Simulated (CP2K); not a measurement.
**AlPNH4OF (SMILES [NH2][Al]([F])[PH]O) at PM6**

Aim: the energy change on altering one bond length of AlPNH4OF at PM6, from 2 runs. 

The results are computed with CP2K 2026.2.

2 further runs of the same task are left out: 2 that didn't finish. Runs told in other sessions of the task aren't counted.

## 1. Starting point

The species is AlPNH4OF (9 atoms), meant as a singlet with charge 0. As SMILES, `[NH2][Al]([F])[PH]O`. The shape is that of a PBE0-D4/def2-TZVP optimisation. This is one conformer, not always the lowest.

Bond lengths: N1–Al2 1.755 Å, Al2–F3 1.652 Å, Al2–P4 2.334 Å, P4–O5 1.677 Å, N1–H6 1.007 Å, N1–H7 1.006 Å, P4–H8 1.430 Å, O5–H9 0.960 Å. Angles: N1–Al2–F3 119.8°, N1–Al2–P4 121.0°, F3–Al2–P4 119.0°, Al2–P4–O5 96.2°, Al2–N1–H6 122.5°, Al2–N1–H7 126.3°, Al2–P4–H8 92.8°, O5–P4–H8 100.3°, P4–O5–H9 109.0°, H6–N1–H7 111.1°.

## 2. A single-point energy at PM6

molecule.xyz reads:

```xyz
9

N      1.489200     1.004600    -0.185800
Al     0.882400    -0.572900     0.285200
F      1.905300    -1.677400     0.966000
P     -1.322700    -1.196100    -0.158400
O     -1.889900     0.351100    -0.471500
H      0.893900     1.722700    -0.565900
H      2.431700     1.338900    -0.072400
H     -1.643200    -1.310200     1.230300
H     -2.658100     0.293000    -1.044600
```

gas.inp reads:

```
&global
  project gas
  run_type ENERGY
  print_level MEDIUM
&end global
&force_eval
  method Quickstep
  &dft
    charge 0
    multiplicity 1
    &qs
      method PM6
      eps_default 1.0E-10
      &se
        &coulomb
          cutoff [angstrom] 50
          rc_range [angstrom] 0
        &end coulomb
        &exchange
          cutoff [angstrom] 50
          rc_range [angstrom] 0
        &end exchange
      &end se
    &end qs
    # no periodic images
    &poisson
      periodic NONE
      poisson_solver ANALYTIC
    &end poisson
    # self-consistent field
    &scf
      scf_guess ATOMIC
      eps_scf 1.0E-07
      max_scf 100
      added_mos 4
      &diagonalization
        algorithm STANDARD
      &end diagonalization
      &mixing
        method DIRECT_P_MIXING
        alpha 0.4
      &end mixing
    &end scf
    &print
      &moments
        periodic F
        reference COM
        max_moment 1
      &end moments
      &mo ON
        energies T
        occupation_numbers T
        ndigits 6
        &each
          qs_scf 0
        &end each
        add_last NUMERIC
      &end mo
      &hirshfeld OFF
      &end hirshfeld
    &end print
  &end dft
  # structure
  &subsys
    &cell
      abc [angstrom] 13.1 11.4 10.3
      periodic NONE
    &end cell
    &topology
      coord_file_name molecule.xyz
      coord_file_format XYZ
      &center_coordinates
      &end center_coordinates
    &end topology
  &end subsys
&end force_eval
```

Launch:

```console
OMP_NUM_THREADS=1 cp2k.psmp -i gas.inp > gas.out 2>&1
```

Log:

```text
CP2K| version string:                                       CP2K version 2026.2
[...]
 GLOBAL| Method name                                                        CP2K
[...]
 GLOBAL| Run type                                                         ENERGY
[...]
                             - Atoms:                                          9
[...]
                             - Spherical basis functions:                     34
[...]
 Number of electrons:                                                         30
[...]
     1 P_Mix/Diag. 0.40E+00    0.0     0.86025652       -37.4725317082 -3.75E+01
[...]
    19 DIIS/Diag.  0.38E-07    0.0     0.00000006       -43.8414952203 -1.71E-13
  *** SCF run converged in    19 steps ***
  Core-core repulsion energy [eV]:                           1793.09008226474702
  Core Hamiltonian energy [eV]:                             -2024.46440614554217
  Two-electron integral energy [eV]:                        -1923.22686280658559
  Electronic energy [eV]:                                   -2986.07783754883530
  Total energy [eV]:                                        -1192.98775528408805
  Atomic reference energy [eV]:                              1187.01751322566702
  Heat of formation [kcal/mol]:                              -137.67706346436151
[...]
 SE_DIPOLE| Moment [Debye]          1.16989532      -1.75058400       0.28310234
 SE_DIPOLE| Derivative [a.u.]       0.00000000       0.00000000       0.00000000
 ENERGY| Total FORCE_EVAL ( QS ) energy [hartree]            -43.841495220267902
[...]
```

It took 0.22 s on 1 thread of Arm Neoverse V2, shared host.

## 3. The distorted shape

molecule.xyz reads:

```xyz
9

N      1.585351     1.038830    -0.602416
Al     0.978551    -0.538670    -0.131416
F      2.001451    -1.643170     0.549384
P     -1.226549    -1.161870    -0.575016
O     -1.793749     0.385330    -0.888116
H      0.990051     1.756930    -0.982516
H      2.527851     1.373130    -0.489016
H     -1.643200    -1.310200     1.230300
H     -2.561949     0.327230    -1.461216
```

qs.inp reads:

```
&GLOBAL
  PROJECT_NAME qs
  RUN_TYPE ENERGY
  PRINT_LEVEL MEDIUM
&END

&FORCE_EVAL
  METHOD QUICKSTEP
  &DFT
    # Quickstep
    &QS
      METHOD PM6
      EPS_DEFAULT 1.0E-10
      &SE
        &COULOMB
          CUTOFF [angstrom] 50
          RC_RANGE [angstrom] 0
        &END
        &EXCHANGE
          CUTOFF [angstrom] 50
          RC_RANGE [angstrom] 0
        &END
      &END
    &END
    &POISSON
      PERIODIC NONE
      POISSON_SOLVER ANALYTIC
    &END
    &SCF
      SCF_GUESS ATOMIC
      EPS_SCF 1.0E-07
      MAX_SCF 100
      ADDED_MOS 4
      &DIAGONALIZATION
        ALGORITHM STANDARD
      &END
      &MIXING
        METHOD DIRECT_P_MIXING
        ALPHA 0.4
      &END
    &END
    &PRINT
      &MOMENTS
        PERIODIC F
        REFERENCE COM
        MAX_MOMENT 1
      &END
      &MO ON
        ENERGIES T
        OCCUPATION_NUMBERS T
        NDIGITS 6
        &EACH
          QS_SCF 0
        &END
        ADD_LAST NUMERIC
      &END
      &HIRSHFELD OFF
      &END
    &END
  &END
  &SUBSYS
    &CELL
      ABC 13.1 11.4 10.7
      PERIODIC NONE
    &END
    &TOPOLOGY
      COORD_FILE_NAME molecule.xyz
      COORD_FILE_FORMAT XYZ
      &CENTER_COORDINATES
      &END
    &END
  &END
&END
```

Launch:

```console
OMP_NUM_THREADS=1 cp2k.psmp -i qs.inp -o qs.out
```

Log:

```text
CP2K| version string:                                       CP2K version 2026.2
[...]
 GLOBAL| Method name                                                        CP2K
[...]
 GLOBAL| Run type                                                         ENERGY
[...]
                             - Atoms:                                          9
[...]
                             - Spherical basis functions:                     34
[...]
 Number of electrons:                                                         30
[...]
     1 P_Mix/Diag. 0.40E+00    0.0     0.85337126       -37.6125732017 -3.76E+01
[...]
    20 DIIS/Diag.  0.34E-07    0.0     0.00000003       -43.7968528794 -1.14E-13
  *** SCF run converged in    20 steps ***
  Core-core repulsion energy [eV]:                           1777.10404319940039
  Core Hamiltonian energy [eV]:                             -2020.41395280918186
  Two-electron integral energy [eV]:                        -1896.92613159950861
  Electronic energy [eV]:                                   -2968.87701860893594
  Total energy [eV]:                                        -1191.77297540953555
  Atomic reference energy [eV]:                              1187.01751322566702
  Heat of formation [kcal/mol]:                              -109.66357184251473
[...]
 SE_DIPOLE| Moment [Debye]          1.17116131      -1.84715450       0.44287957
 SE_DIPOLE| Derivative [a.u.]       0.00000000       0.00000000       0.00000000
 ENERGY| Total FORCE_EVAL ( QS ) energy [hartree]            -43.796852879365431
[...]
```

It took 0.22 s on 1 thread of Arm Neoverse V2, shared host.

## 4. Outcome

Level: PM6.

```
                                                         quantity            value
                                        first shape: total energy     -43.84150 Eh
                                       first shape: dipole moment           2.12 D
                                         first shape: HOMO energy         -9.55 eV
                                         first shape: LUMO energy          1.33 eV
                                       first shape: HOMO–LUMO gap         10.89 eV
                                   first shape: heat of formation  -137.7 kcal/mol
                                    distorted shape: total energy     -43.79685 Eh
                                   distorted shape: dipole moment           2.23 D
                                     distorted shape: HOMO energy         -9.47 eV
                                     distorted shape: LUMO energy          1.28 eV
                                   distorted shape: HOMO–LUMO gap         10.74 eV
                               distorted shape: heat of formation  -109.7 kcal/mol
energy change with the P4–H8 bond stretched from 1.430 to 1.859 Å         1.215 eV
```

With the P4–H8 bond stretched from 1.430 to 1.859 Å the energy rises by 1.21 eV (117 kJ/mol). The first shape isn't relaxed at this level, so the change isn't measured from a minimum.
